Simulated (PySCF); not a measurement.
# C3H3ClN2Si: core binding energies at several levels of theory

How much do the core binding energies of C3H3ClN2Si (`N#C[SiH](C#N)CCl`) depend on the level of theory, and what does each level cost?

Programs: PySCF 2.14.0, with density-fitted response routines of our own. Each step states its level of theory. These are calculated values for one molecule in the gas phase, unless marked as measured. Atoms are numbered from 0 throughout.

## (1) Starting geometry

10 atoms, charge 0, multiplicity 1; geometry from: GFN2-xTB. The atoms were then displaced at random by about 0.01 Å, so the start is not that level's minimum.

Bonds of the start (Å): N0–C1 1.12, C1–Si2 1.86, Si2–C3 1.92, C3–N4 1.11, Si2–C5 1.90, C5–Cl6 1.78, Si2–H7 1.45, C5–H8 1.11, C5–H9 1.10.

## (2) Geometry optimisation at PBE0-D3(BJ)/def2-SVP

The job: settings as JSON, then the geometry in Å.

```
{"job": {"xc": "PBE0", "basis": "def2-SVP", "d3": "d3bj", "grid": 1, "shake": 0.01, "kind": "geom"}, "charge": 0, "multiplicity": 1}
N      0.152200     2.802590    -1.072300
C      0.214150     1.703040    -0.864070
Si     0.335610    -0.127390    -0.533060
C      1.961660    -0.303290     0.469180
N      2.893830    -0.433200     1.060490
C     -1.104220    -0.628530     0.598370
Cl    -2.608850    -0.512600    -0.349610
H      0.452490    -0.875510    -1.774380
H     -1.219370     0.019030     1.488350
H     -1.027050    -1.665050     0.955980
```

The run is started by

```console
OMP_NUM_THREADS=1 python probes_run.py task.json out
```

One launch serves the whole session: the jobs run in the order shown.

Log:

```text
step   0  E = -974.34864650  max force = 0.132659
step   1  E = -974.35811665  max force = 0.024230
step   2  E = -974.35956560  max force = 0.009983
step   3  E = -974.36039277  max force = 0.006743
step   4  E = -974.36069727  max force = 0.005403
step   5  E = -974.36091437  max force = 0.001423
step   6  E = -974.36094921  max force = 0.000576
step   7  E = -974.36096111  max force = 0.000519
step   8  E = -974.36096562  max force = 0.000418
optimisation converged
```

Run time: 47 s. Hardware: 1 thread of Arm Neoverse V2, shared host; peak memory 0.51 GiB.

Relaxation path:

```
step  energy from step 0 (eV)  largest force component (eV/Å)
   0                   0.0000                          6.8216
   1                  -0.2577                          1.2460
   2                  -0.2971                          0.5133
   3                  -0.3196                          0.3467
   4                  -0.3279                          0.2778
   5                  -0.3338                          0.0732
   6                  -0.3348                          0.0296
   7                  -0.3351                          0.0267
   8                  -0.3352                          0.0215
```

Close pairs (by a distance rule), those that changed most:

```
  bond  before (Å)  after (Å)  change (Å)
Si2–C3       1.918      1.854      -0.065
 C3–N4       1.112      1.159      +0.048
 N0–C1       1.121      1.159      +0.038
Si2–H7       1.454      1.480      +0.026
Si2–C5       1.899      1.876      -0.023
C1–Si2       1.864      1.849      -0.015
 C5–H8       1.107      1.100      -0.007
C5–Cl6       1.782      1.786      +0.003
```

The end geometry stands in the next job.

```
                         at the end point                value
  point group (found at 0.08 Å tolerance)                   C1
rotational constants (GHz, main isotopes)  2.389, 1.148, 0.822
                        dipole moment (D)                 3.37
```

## (3) Core-electron binding energies: SCAN, X2C

The job: settings as JSON, then the geometry in Å.

```
{"job": {"kind": "xps"}, "charge": 0, "multiplicity": 1}
N      0.608137     2.856667    -0.808260
C      0.557995     1.710123    -0.646426
Si     0.461047    -0.116587    -0.379592
C      1.695635    -0.537229     0.937522
N      2.434677    -0.838799     1.778509
C     -1.259308    -0.548884     0.229617
Cl    -2.403214    -0.129940    -1.075853
H      0.820341    -0.821134    -1.630760
H     -1.524006     0.021758     1.131476
H     -1.349244    -1.621455     0.455707
```

Level: delta-SCF UKS SCAN, pcX-2 on the ionised atom, pcseg-1 elsewhere, spin-free X2C.

Log:

```text
ground state, core basis on atom 0 (N), 152 functions
  cycle   1  E = -977.03595071  |g| = 4.93e-01
  cycle   2  E = -976.64658645  |g| = 1.34e+00
  cycle   3  E = -977.08965374  |g| = 2.35e-01
  cycle   4  E = -977.10293196  |g| = 3.11e-02
  cycle   5  E = -977.10298723  |g| = 2.89e-02
  cycle   6  E = -977.10315513  |g| = 1.08e-02
  cycle   7  E = -977.10317878  |g| = 3.11e-03
  cycle   8  E = -977.10318155  |g| = 1.22e-03
  cycle   9  E = -977.10318234  |g| = 1.86e-04
  E(ground) = -977.14545511 Eh
hole in N 1s of atom 0
  cycle   1  E = -961.47577920  |g| = 1.84e+00
  cycle   2  E = -956.20679959  |g| = 2.83e+00
  cycle   3  E = -958.25610297  |g| = 1.72e+00
  cycle   4  E = -961.97387408  |g| = 6.21e-01
  cycle   5  E = -960.86777713  |g| = 1.32e+00
  cycle   6  E = -962.15625183  |g| = 2.23e-01
  cycle   7  E = -962.18073489  |g| = 5.21e-02
  cycle   8  E = -962.18189714  |g| = 3.81e-02
  cycle   9  E = -962.18235387  |g| = 2.90e-02
  cycle  10  E = -962.18280653  |g| = 1.13e-02
  cycle  11  E = -962.18291474  |g| = 9.74e-03
  cycle  12  E = -962.18298502  |g| = 3.50e-03
  cycle  13  E = -962.18299410  |g| = 1.20e-03
  cycle  14  E = -962.18299564  |g| = 4.89e-04
  E(ion) = -962.22459530 Eh   <S^2> = 0.8293   hole on atom = 1.000   binding energy = 406.017 eV
ground state, core basis on atom 1 (C), 152 functions
  cycle   1  E = -977.09302194  |g| = 5.81e-02
  cycle   2  E = -977.09257290  |g| = 4.85e-02
  cycle   3  E = -977.09202097  |g| = 6.84e-02
  cycle   4  E = -977.09308422  |g| = 7.31e-03
  cycle   5  E = -977.09309790  |g| = 3.89e-03
  cycle   6  E = -977.09310203  |g| = 3.60e-04
  E(ground) = -977.13867581 Eh
hole in C 1s of atom 1
  cycle   1  E = -965.79431519  |g| = 1.50e+00
  cycle   2  E = -959.70225670  |g| = 2.74e+00
  cycle   3  E = -961.55608608  |g| = 1.92e+00
  cycle   4  E = -965.93543198  |g| = 9.46e-01
  cycle   5  E = -966.02104667  |g| = 6.78e-01
  cycle   6  E = -966.33527623  |g| = 1.32e-01
  cycle   7  E = -966.31615978  |g| = 2.44e-01
  cycle   8  E = -966.34408740  |g| = 4.69e-02
  cycle   9  E = -966.34520365  |g| = 2.19e-02
  cycle  10  E = -966.34552123  |g| = 9.36e-03
  cycle  11  E = -966.34563768  |g| = 5.91e-03
  cycle  12  E = -966.34573120  |g| = 3.53e-03
  cycle  13  E = -966.34575808  |g| = 1.86e-03
  cycle  14  E = -966.34576336  |g| = 6.15e-04
  cycle  15  E = -966.34576436  |g| = 2.24e-04
  E(ion) = -966.38883828 Eh   <S^2> = 0.8276   hole on atom = 1.000   binding energy = 292.518 eV
ground state, core basis on atom 2 (Si), 163 functions
  cycle   1  E = -977.18613152  |g| = 2.89e-01
  cycle   2  E = -977.18333261  |g| = 1.20e-01
  cycle   3  E = -977.16446638  |g| = 3.06e-01
  cycle   4  E = -977.18650799  |g| = 1.84e-02
  cycle   5  E = -977.18653628  |g| = 1.06e-02
  cycle   6  E = -977.18656266  |g| = 1.94e-03
  cycle   7  E = -977.18656137  |g| = 5.32e-04
  cycle   8  E = -977.18656387  |g| = 2.15e-04
  E(ground) = -977.18888070 Eh
hole in Si 1s of atom 2
  cycle   1  E = -908.16956528  |g| = 4.35e+00
  cycle   2  E = -906.95142064  |g| = 2.75e+00
  cycle   3  E = -906.33035451  |g| = 2.28e+00
  cycle   4  E = -908.87861259  |g| = 8.68e-01
  cycle   5  E = -909.16865278  |g| = 3.31e-01
  cycle   6  E = -909.22334299  |g| = 9.43e-02
  cycle   7  E = -909.22545860  |g| = 7.39e-02
  cycle   8  E = -909.22756129  |g| = 3.49e-02
  cycle   9  E = -909.22813015  |g| = 7.40e-03
  cycle  10  E = -909.22815774  |g| = 1.69e-03
  cycle  11  E = -909.22815999  |g| = 6.43e-04
  cycle  12  E = -909.22815938  |g| = 2.90e-04
  E(ion) = -909.23813825 Eh   <S^2> = 0.7524   hole on atom = 1.000   binding energy = 1849.034 eV
hole in Si 2p of atom 2
  cycle   1  E = -972.83243475  |g| = 1.24e+00
  cycle   2  E = -971.83933912  |g| = 1.74e+00
  cycle   3  E = -972.47090591  |g| = 1.19e+00
  cycle   4  E = -973.12556208  |g| = 2.72e-01
  cycle   5  E = -973.15318079  |g| = 1.03e-01
  cycle   6  E = -973.15863994  |g| = 3.70e-02
  cycle   7  E = -973.15924782  |g| = 1.76e-02
  cycle   8  E = -973.15933215  |g| = 1.20e-02
  cycle   9  E = -973.15939798  |g| = 2.22e-03
  cycle  10  E = -973.15940110  |g| = 4.16e-04
  E(ion) = -973.17248843 Eh   <S^2> = 0.7523   hole on atom = 1.003   binding energy = 109.292 eV
  2p3/2 = 109.117 eV   2p1/2 = 109.742 eV
ground state, core basis on atom 5 (C), 152 functions
  cycle   1  E = -977.09139618  |g| = 6.08e-02
  cycle   2  E = -977.09142354  |g| = 2.27e-02
  cycle   3  E = -977.09136721  |g| = 2.85e-02
  cycle   4  E = -977.09148491  |g| = 1.68e-02
  cycle   5  E = -977.09155165  |g| = 2.10e-03
  cycle   6  E = -977.09155427  |g| = 3.07e-04
  E(ground) = -977.13482838 Eh
hole in C 1s of atom 5
  cycle   1  E = -965.74872815  |g| = 1.51e+00
  cycle   2  E = -962.68759655  |g| = 2.51e+00
  cycle   3  E = -964.95888700  |g| = 1.49e+00
  cycle   4  E = -966.25656218  |g| = 4.01e-01
  cycle   5  E = -966.24749932  |g| = 4.15e-01
  cycle   6  E = -966.31502981  |g| = 1.68e-01
  cycle   7  E = -966.32910747  |g| = 1.65e-02
  cycle   8  E = -966.32907888  |g| = 2.03e-02
  cycle   9  E = -966.32924595  |g| = 8.72e-03
  cycle  10  E = -966.32928644  |g| = 2.06e-03
  cycle  11  E = -966.32929407  |g| = 1.08e-03
  cycle  12  E = -966.32929551  |g| = 5.74e-04
  cycle  13  E = -966.32929598  |g| = 1.61e-04
  E(ion) = -966.36902834 Eh   <S^2> = 0.7778   hole on atom = 1.000   binding energy = 292.952 eV
ground state, core basis on atom 6 (Cl), 163 functions
  cycle   1  E = -977.27385158  |g| = 4.86e-01
  cycle   2  E = -977.27398773  |g| = 4.60e-02
  cycle   3  E = -977.27368890  |g| = 4.81e-02
  cycle   4  E = -977.27375549  |g| = 4.11e-02
  cycle   5  E = -977.27414280  |g| = 5.17e-03
  cycle   6  E = -977.27414780  |g| = 1.19e-03
  cycle   7  E = -977.27414825  |g| = 5.52e-04
  cycle   8  E = -977.27414917  |g| = 1.54e-04
  E(ground) = -977.30431959 Eh
hole in Cl 1s of atom 6
  cycle   1  E = -872.04227740  |g| = 5.47e+00
  cycle   2  E = -870.74342740  |g| = 2.53e+00
  cycle   3  E = -858.88368801  |g| = 3.94e+00
  cycle   4  E = -872.70894803  |g| = 1.06e+00
  cycle   5  E = -872.66590659  |g| = 1.13e+00
  cycle   6  E = -873.23978694  |g| = 2.88e-01
  cycle   7  E = -873.26304895  |g| = 2.02e-01
  cycle   8  E = -873.27523529  |g| = 1.31e-01
  cycle   9  E = -873.28327768  |g| = 2.73e-02
  cycle  10  E = -873.28361922  |g| = 3.53e-03
  cycle  11  E = -873.28362269  |g| = 1.53e-03
  cycle  12  E = -873.28362422  |g| = 4.04e-04
  E(ion) = -873.32122779 Eh   <S^2> = 0.7526   hole on atom = 1.000   binding energy = 2829.524 eV
hole in Cl 2p of atom 6
  cycle   1  E = -969.17714423  |g| = 1.70e+00
  cycle   2  E = -967.38225599  |g| = 1.80e+00
  cycle   3  E = -967.08697561  |g| = 2.00e+00
  cycle   4  E = -969.49690393  |g| = 4.91e-01
  cycle   5  E = -969.59378682  |g| = 2.91e-01
  cycle   6  E = -969.61820728  |g| = 2.07e-01
  cycle   7  E = -969.63741345  |g| = 6.51e-02
  cycle   8  E = -969.63896848  |g| = 4.04e-02
  cycle   9  E = -969.63970123  |g| = 9.66e-03
  cycle  10  E = -969.63974511  |g| = 2.50e-03
  cycle  11  E = -969.63974955  |g| = 6.06e-04
  cycle  12  E = -969.63974782  |g| = 1.62e-04
  E(ion) = -969.67785143 Eh   <S^2> = 0.7518   hole on atom = 1.001   binding energy = 207.527 eV
  2p3/2 = 206.921 eV   2p1/2 = 208.576 eV
```

Wall time 39 s (1 thread of Arm Neoverse V2, shared host); peak memory 0.55 GiB.

The holes in one table. −ε is the ground-state orbital energy:

```
       hole  stands for                  environment  ΔSCF (eV; 2p as the shell's mean)  −ε (eV)   ⟨S²⟩
  N1s on N0      N0, N4             nitrile nitrogen                             406.02    387.1  0.829
  C1s on C1      C1, C3               nitrile carbon                             292.52    275.1  0.828
Si1s on Si2         Si2     silicon bonded to 3 C, H                            1849.03   1795.9  0.752
Si2p on Si2         Si2     silicon bonded to 3 C, H                             109.33     98.6  0.752
  C1s on C5          C5  sp3 CH2 bonded to Cl and Si                             292.95    276.3  0.778
Cl1s on Cl6         Cl6         chlorine bonded to C                            2829.52   2764.4  0.753
Cl2p on Cl6         Cl6         chlorine bonded to C                             207.47    194.3  0.752
```

Each hole run stands for the others of its class of like atoms.

With the spin-orbit splitting: Si2 2p3/2 109.12, 2p1/2 109.74 eV; Cl6 2p3/2 206.92, 2p1/2 208.58 eV. The table gives each 2p level as the mean over the whole 2p shell (two parts 2p3/2, one part 2p1/2), which differs a little from the single hole in the log.

## (4) X-ray photoelectron lines: B3LYP, X2C

Settings changed since step 3:

```diff
@@ -1,2 +1,2 @@
-{"job": {"kind": "xps"}, "charge": 0, "multiplicity": 1}
+{"job": {"kind": "xps", "xc": "B3LYP"}, "charge": 0, "multiplicity": 1}
 N      0.608137     2.856667    -0.808260
```

Level: delta-SCF UKS B3LYP, pcX-2 on the ionised atom, pcseg-1 elsewhere, spin-free X2C.

Log:

```text
ground state, core basis on atom 0 (N), 152 functions
  cycle   1  E = -977.13600232  |g| = 5.35e-01
  cycle   2  E = -976.74889911  |g| = 1.39e+00
  cycle   3  E = -977.21173965  |g| = 1.16e-01
  cycle   4  E = -977.21499497  |g| = 3.74e-02
  cycle   5  E = -977.21530167  |g| = 1.41e-02
  cycle   6  E = -977.21534726  |g| = 4.84e-03
  cycle   7  E = -977.21535084  |g| = 2.21e-03
  cycle   8  E = -977.21535166  |g| = 3.67e-04
  E(ground) = -977.21494233 Eh
hole in N 1s of atom 0
  cycle   1  E = -961.59703552  |g| = 1.85e+00
  cycle   2  E = -956.42494029  |g| = 2.86e+00
  cycle   3  E = -961.60831235  |g| = 9.82e-01
  cycle   4  E = -962.07744648  |g| = 7.25e-01
  cycle   5  E = -962.24093078  |g| = 3.48e-01
  cycle   6  E = -962.26895429  |g| = 2.23e-01
  cycle   7  E = -962.29032179  |g| = 4.71e-02
  cycle   8  E = -962.29146661  |g| = 1.59e-02
  cycle   9  E = -962.29164148  |g| = 4.05e-03
  cycle  10  E = -962.29166121  |g| = 2.80e-03
  cycle  11  E = -962.29166917  |g| = 1.55e-03
  cycle  12  E = -962.29167438  |g| = 9.05e-04
  cycle  13  E = -962.29167540  |g| = 1.94e-04
  E(ion) = -962.29130913 Eh   <S^2> = 0.7811   hole on atom = 1.000   binding energy = 406.093 eV
ground state, core basis on atom 1 (C), 152 functions
  cycle   1  E = -977.20716587  |g| = 5.55e-02
  cycle   2  E = -977.20520638  |g| = 1.02e-01
  cycle   3  E = -977.20734734  |g| = 2.41e-02
  cycle   4  E = -977.20746007  |g| = 8.73e-03
  cycle   5  E = -977.20747491  |g| = 1.31e-03
  cycle   6  E = -977.20747495  |g| = 1.42e-04
  E(ground) = -977.20708262 Eh
hole in C 1s of atom 1
  cycle   1  E = -965.91308244  |g| = 1.51e+00
  cycle   2  E = -959.92838311  |g| = 2.74e+00
  cycle   3  E = -961.88038292  |g| = 1.88e+00
  cycle   4  E = -966.08831065  |g| = 9.04e-01
  cycle   5  E = -966.41568113  |g| = 2.42e-01
  cycle   6  E = -966.42652077  |g| = 2.29e-01
  cycle   7  E = -966.44875697  |g| = 8.27e-02
  cycle   8  E = -966.45214903  |g| = 2.76e-02
  cycle   9  E = -966.45259183  |g| = 1.38e-02
  cycle  10  E = -966.45270067  |g| = 3.89e-03
  cycle  11  E = -966.45272237  |g| = 2.35e-03
  cycle  12  E = -966.45273786  |g| = 1.39e-03
  cycle  13  E = -966.45274299  |g| = 6.68e-04
  cycle  14  E = -966.45274324  |g| = 1.86e-04
  E(ion) = -966.45239457 Eh   <S^2> = 0.7832   hole on atom = 1.000   binding energy = 292.650 eV
ground state, core basis on atom 2 (Si), 163 functions
  cycle   1  E = -977.27236117  |g| = 1.66e-01
  cycle   2  E = -977.27226000  |g| = 5.04e-02
  cycle   3  E = -977.27138833  |g| = 7.57e-02
  cycle   4  E = -977.27257156  |g| = 2.15e-02
  cycle   5  E = -977.27265875  |g| = 4.07e-03
  cycle   6  E = -977.27266231  |g| = 1.24e-03
  cycle   7  E = -977.27266259  |g| = 1.93e-04
  E(ground) = -977.27223509 Eh
hole in Si 1s of atom 2
  cycle   1  E = -908.29414565  |g| = 4.39e+00
  cycle   2  E = -907.95972205  |g| = 2.35e+00
  cycle   3  E = -907.77354850  |g| = 1.78e+00
  cycle   4  E = -909.14434955  |g| = 7.23e-01
  cycle   5  E = -909.35181913  |g| = 1.92e-01
  cycle   6  E = -909.37036108  |g| = 3.86e-02
  cycle   7  E = -909.37097250  |g| = 1.92e-02
  cycle   8  E = -909.37114121  |g| = 6.82e-03
  cycle   9  E = -909.37115677  |g| = 3.47e-03
  cycle  10  E = -909.37116305  |g| = 2.98e-04
  E(ion) = -909.37077833 Eh   <S^2> = 0.7517   hole on atom = 1.000   binding energy = 1847.693 eV
hole in Si 2p of atom 2
  cycle   1  E = -972.92620732  |g| = 1.24e+00
  cycle   2  E = -972.46566400  |g| = 1.40e+00
  cycle   3  E = -972.86431454  |g| = 9.29e-01
  cycle   4  E = -973.24247876  |g| = 1.78e-01
  cycle   5  E = -973.25488115  |g| = 5.89e-02
  cycle   6  E = -973.25665058  |g| = 1.79e-02
  cycle   7  E = -973.25681455  |g| = 4.67e-03
  cycle   8  E = -973.25682665  |g| = 9.20e-04
  cycle   9  E = -973.25682611  |g| = 1.07e-03
  cycle  10  E = -973.25682637  |g| = 2.36e-04
  E(ion) = -973.25643173 Eh   <S^2> = 0.7523   hole on atom = 1.002   binding energy = 109.276 eV
  2p3/2 = 109.109 eV   2p1/2 = 109.731 eV
ground state, core basis on atom 5 (C), 152 functions
  cycle   1  E = -977.20417066  |g| = 4.48e-02
  cycle   2  E = -977.20409914  |g| = 2.68e-02
  cycle   3  E = -977.20419309  |g| = 1.89e-02
  cycle   4  E = -977.20428420  |g| = 2.73e-03
  cycle   5  E = -977.20428685  |g| = 1.39e-03
  cycle   6  E = -977.20428695  |g| = 1.61e-04
  E(ground) = -977.20404427 Eh
hole in C 1s of atom 5
  cycle   1  E = -965.86706469  |g| = 1.52e+00
  cycle   2  E = -964.34952007  |g| = 2.18e+00
  cycle   3  E = -966.24450178  |g| = 6.34e-01
  cycle   4  E = -966.25786654  |g| = 6.35e-01
  cycle   5  E = -966.43124206  |g| = 1.36e-01
  cycle   6  E = -966.44006551  |g| = 3.14e-02
  cycle   7  E = -966.44041060  |g| = 1.98e-02
  cycle   8  E = -966.44057870  |g| = 7.14e-03
  cycle   9  E = -966.44061615  |g| = 2.16e-03
  cycle  10  E = -966.44062197  |g| = 8.45e-04
  cycle  11  E = -966.44062223  |g| = 2.72e-04
  E(ion) = -966.44042401 Eh   <S^2> = 0.7632   hole on atom = 1.000   binding energy = 292.893 eV
ground state, core basis on atom 6 (Cl), 163 functions
  cycle   1  E = -977.38877421  |g| = 2.65e-01
  cycle   2  E = -977.38889226  |g| = 4.69e-02
  cycle   3  E = -977.38884662  |g| = 3.55e-02
  cycle   4  E = -977.38902177  |g| = 1.62e-02
  cycle   5  E = -977.38907577  |g| = 5.85e-03
  cycle   6  E = -977.38908481  |g| = 1.03e-03
  cycle   7  E = -977.38908385  |g| = 2.07e-04
  E(ground) = -977.38867474 Eh
hole in Cl 1s of atom 6
  cycle   1  E = -872.24883209  |g| = 5.52e+00
  cycle   2  E = -871.68967625  |g| = 2.45e+00
  cycle   3  E = -862.74044993  |g| = 3.10e+00
  cycle   4  E = -873.42896494  |g| = 3.24e-01
  cycle   5  E = -873.39214779  |g| = 4.59e-01
  cycle   6  E = -873.47959330  |g| = 1.78e-01
  cycle   7  E = -873.49237905  |g| = 4.64e-02
  cycle   8  E = -873.49335344  |g| = 8.76e-03
  cycle   9  E = -873.49338277  |g| = 3.85e-03
  cycle  10  E = -873.49338643  |g| = 2.90e-03
  cycle  11  E = -873.49339020  |g| = 5.60e-04
  cycle  12  E = -873.49339080  |g| = 9.66e-05
  E(ion) = -873.49290937 Eh   <S^2> = 0.7512   hole on atom = 1.000   binding energy = 2827.148 eV
hole in Cl 2p of atom 6
  cycle   1  E = -969.31405918  |g| = 1.66e+00
  cycle   2  E = -968.81199042  |g| = 1.53e+00
  cycle   3  E = -969.55552370  |g| = 6.20e-01
  cycle   4  E = -969.71970965  |g| = 3.48e-01
  cycle   5  E = -969.75314678  |g| = 2.10e-01
  cycle   6  E = -969.77267975  |g| = 5.49e-02
  cycle   7  E = -969.77381359  |g| = 2.29e-02
  cycle   8  E = -969.77402193  |g| = 8.33e-03
  cycle   9  E = -969.77405414  |g| = 1.52e-03
  cycle  10  E = -969.77405686  |g| = 4.44e-04
  E(ion) = -969.77361046 Eh   <S^2> = 0.7529   hole on atom = 1.001   binding energy = 207.216 eV
  2p3/2 = 206.490 eV   2p1/2 = 208.150 eV
```

It took 56 s on 1 thread of Arm Neoverse V2, shared host; peak memory 0.63 GiB.

The holes in one table. −ε is the ground-state orbital energy:

```
       hole  stands for                  environment  ΔSCF (eV; 2p as the shell's mean)  −ε (eV)   ⟨S²⟩
  N1s on N0      N0, N4             nitrile nitrogen                             406.09    390.9  0.781
  C1s on C1      C1, C3               nitrile carbon                             292.65    278.4  0.783
Si1s on Si2         Si2     silicon bonded to 3 C, H                            1847.69   1805.4  0.752
Si2p on Si2         Si2     silicon bonded to 3 C, H                             109.32    101.2  0.752
  C1s on C5          C5  sp3 CH2 bonded to Cl and Si                             292.89    279.6  0.763
Cl1s on Cl6         Cl6         chlorine bonded to C                            2827.15   2772.9  0.751
Cl2p on Cl6         Cl6         chlorine bonded to C                             207.04    197.0  0.753
```

Each hole run stands for the others of its class of like atoms.

With the spin-orbit splitting: Si2 2p3/2 109.11, 2p1/2 109.73 eV; Cl6 2p3/2 206.49, 2p1/2 208.15 eV. The table gives each 2p level as the mean over the whole 2p shell (two parts 2p3/2, one part 2p1/2), which differs a little from the single hole in the log.

(Continued in part 2 of 4.)
